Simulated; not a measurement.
Debugging harmonic frequencies at the relaxed geometry of C₂H₄O₂Si, SMILES O=C1OC1[SiH3] (unnamed code through its Python package).

Notebook, run cell by cell (the value of a cell's last expression is shown):

**Cell 1**
```python
import itertools

import dft as az
from ase import Atoms
from ase.data import atomic_numbers, covalent_radii
from ase.thermochemistry import IdealGasThermo
import numpy as np
```

**Cell 2**
```python
atoms = Atoms(["O", "C", "O", "C", "Si", "H", "H", "H", "H"], positions=[
    [1.7917, -1.8603, 0.0423],
    [1.1952, -0.8958, -0.5033],
    [0.7764, -0.3532, -1.6362],
    [0.6943, 0.372, -0.2937],
    [-1.0629, 0.3443, 0.4304],
    [1.2685, 1.2145, -0.0859],
    [-1.7955, 1.5535, 0.0155],
    [-1.7992, -0.8337, 0.0427],
    [-0.9802, 0.4125, 1.9711],
])
geometry = az.Crystal.molecule_from_ase(atoms)
```

**Cell 3**
```python
setup = geometry.calculation()
setup = setup.basis(gaussian="def2-SVP")
setup = setup.functional("B3LYP")
setup = setup.charge(1)
symbols = [site.symbol for site in geometry.cartesian_sites]
start = np.array([site.position_ang for site in geometry.cartesian_sites], dtype=float)
data = setup.relax(force_tolerance=0.003, max_steps=30).run(threads=1, pin="off").report
end = np.array(data["positions_ang"])
```
Output:
```text
Traceback (most recent call last):
  File "<cell 3>", line 7, in <module>
    data = setup.relax(force_tolerance=0.003, max_steps=30).run(threads=1, pin="off").report
           ~~~~~~~~~~~~~~~~~~~~~~~~~~~~~~~~~~~~~~~~~~~~~~~~~~~~^^^^^^^^^^^^^^^^^^^^^^
  ...
dft.NonConvergedError: geometry relaxation did not converge after 30 steps: max|allowed force component| = 1.70e-2 eV/Å (threshold 3.0e-3). Raise `relax.max_steps` over both its present limit and 30, loosen `relax.f_tol`, or start from a geometry closer to equilibrium. Where this run's directory can be resumed (`checkpoint.write`), a resume goes on for up to `relax.max_steps` more
```

What is wrong, and how is it mended?

The fault: the net charge is wrong for this system. The cap on steps that the faulty run carried goes too. The correction:

```diff
--- before
+++ after
@@
 setup = setup.functional("B3LYP")
-setup = setup.charge(1)
 symbols = [site.symbol for site in geometry.cartesian_sites]
 start = np.array([site.position_ang for site in geometry.cartesian_sites], dtype=float)
-data = setup.relax(force_tolerance=0.003, max_steps=30).run(threads=1, pin="off").report
+data = setup.relax(force_tolerance=0.003).run(threads=1, pin="off").report
 end = np.array(data["positions_ang"])
@@
     .functional("B3LYP")
-    .charge(1)
     .phonons(temperatures=(298.15, 498.15, 100))
```

Notebook, run cell by cell (the value of a cell's last expression is shown):

(earlier cells as before)

In [3]:
```python
setup = geometry.calculation()
setup = setup.basis(gaussian="def2-SVP")
setup = setup.functional("B3LYP")
symbols = [site.symbol for site in geometry.cartesian_sites]
start = np.array([site.position_ang for site in geometry.cartesian_sites], dtype=float)
data = setup.relax(force_tolerance=0.003).run(threads=1, pin="off").report
end = np.array(data["positions_ang"])
```

In [4]:
```python
radius = [covalent_radii[atomic_numbers[s]] for s in symbols]
span = lambda where, i, j: np.linalg.norm(where[i] - where[j])
bonded = [(i, j) for i, j in itertools.combinations(range(len(symbols)), 2) if min(span(start, i, j), span(end, i, j)) < 1.2 * (radius[i] + radius[j])]
print("pair        before    after (A)")
for i, j in bonded:
    print(f"{symbols[i]}{i}-{symbols[j]}{j}".ljust(10), f"{span(start, i, j):8.4f} {span(end, i, j):8.4f}")
for first, second in list(itertools.combinations(bonded, 2)):
    shared = set(first) & set(second)
    if shared and symbols[(j := shared.pop())] != "H":
        i, k = sorted((set(first) | set(second)) - {j})
        u, v = end[i] - end[j], end[k] - end[j]
        angle = np.degrees(np.arccos(np.clip(u @ v / np.linalg.norm(u) / np.linalg.norm(v), -1, 1)))
        print(f"final angle {symbols[i]}{i}-{symbols[j]}{j}-{symbols[k]}{k}: {angle:.2f} deg")
```
```text
pair        before    after (A)
O0-C1        1.2585   1.1869
C1-O2        1.3241   1.3236
C1-C3        1.3792   1.4598
O2-C3        1.5281   1.5470
C3-Si4       1.9007   1.8995
C3-H5        1.0405   1.0999
Si4-H6       1.4734   1.4887
Si4-H7       1.4423   1.4865
Si4-H8       1.5444   1.4895
final angle O0-C1-O2: 138.98 deg
final angle O0-C1-C3: 153.69 deg
final angle O2-C1-C3: 67.32 deg
final angle C1-O2-C3: 60.54 deg
final angle C1-C3-O2: 52.13 deg
final angle C1-C3-Si4: 124.18 deg
final angle C1-C3-H5: 116.16 deg
final angle O2-C3-Si4: 115.29 deg
final angle O2-C3-H5: 111.12 deg
final angle Si4-C3-H5: 118.11 deg
final angle C3-Si4-H6: 108.97 deg
final angle C3-Si4-H7: 108.79 deg
final angle C3-Si4-H8: 107.69 deg
final angle H6-Si4-H7: 110.54 deg
final angle H6-Si4-H8: 109.95 deg
final angle H7-Si4-H8: 110.82 deg
```

In [5]:
```python
minimum = az.Crystal.molecule()
for symbol, place in zip(symbols, end):
    minimum = minimum.atom(symbol, place.tolist())
vibrating = (
    minimum.calculation()
    .basis(gaussian="def2-SVP")
    .functional("B3LYP")
    .phonons(temperatures=(298.15, 498.15, 100))
)
vib = vibrating.run(threads=1, pin="off").report["vibrations"]
sums = vib["harmonic_sums"]
modes = [m["omega_inv_cm"] for m in sums["modes_at_gamma"] if m["rigid_motion"] == "no"]
for number, w in enumerate(modes, start=1):
    print(f"mode {number:2d} {w:9.1f} 1/cm {w / 8065.544 * 1000:8.2f} meV")
print("imaginary modes:", sum(w < 0 for w in modes), " zero-point energy:", round(sums["zero_point_energy_ev"], 4), "eV")
gas = IdealGasThermo(vib_energies=[w / 8065.544 for w in modes if w > 0], geometry="linear" if len(modes) == 3 * len(symbols) - 5 else "nonlinear",
                     atoms=Atoms(symbols, positions=end), symmetrynumber=1, spin=0.0)
print(f"H(298 K) - E = {gas.get_enthalpy(298.15, verbose=False):.4f} eV")
print(f"S(298 K, 1 bar) = {96485.33 * gas.get_entropy(298.15, 1e5, verbose=False):.1f} J/(mol K) with symmetry number 1")
```
```text
mode  1     115.5 1/cm    14.31 meV
mode  2     146.2 1/cm    18.13 meV
mode  3     230.0 1/cm    28.51 meV
mode  4     485.3 1/cm    60.17 meV
mode  5     547.2 1/cm    67.85 meV
mode  6     571.7 1/cm    70.89 meV
mode  7     700.7 1/cm    86.87 meV
mode  8     723.2 1/cm    89.67 meV
mode  9     772.8 1/cm    95.82 meV
mode 10     922.5 1/cm   114.38 meV
mode 11     941.7 1/cm   116.76 meV
mode 12     950.3 1/cm   117.82 meV
mode 13     981.2 1/cm   121.65 meV
mode 14    1121.0 1/cm   138.98 meV
mode 15    1133.0 1/cm   140.48 meV
mode 16    1260.9 1/cm   156.34 meV
mode 17    2041.2 1/cm   253.08 meV
mode 18    2239.3 1/cm   277.64 meV
mode 19    2245.9 1/cm   278.46 meV
mode 20    2259.4 1/cm   280.13 meV
mode 21    3113.9 1/cm   386.07 meV
imaginary modes: 0  zero-point energy: 1.457 eV
H(298 K) - E = 1.6418 eV
S(298 K, 1 bar) = 320.3 J/(mol K) with symmetry number 1
```

Notes:
- The frequencies are harmonic and unscaled, in a modest basis. The result belongs to the one conformer reached from this start, and soft torsions count as harmonic oscillators.
- b3lyp holds the VWN-RPA fit, as in Gaussian; the form of ORCA and Turbomole is b3lyp5.
- The entropy takes a symmetry number of 1; a symmetric molecule's is lower by R ln(sigma).
- Timing: 3.2 min on 1 thread of Arm Neoverse V2, with other jobs on the host, peak memory 0.31 GiB.

(Lines on the test bed's own set-up are left out of the output.)
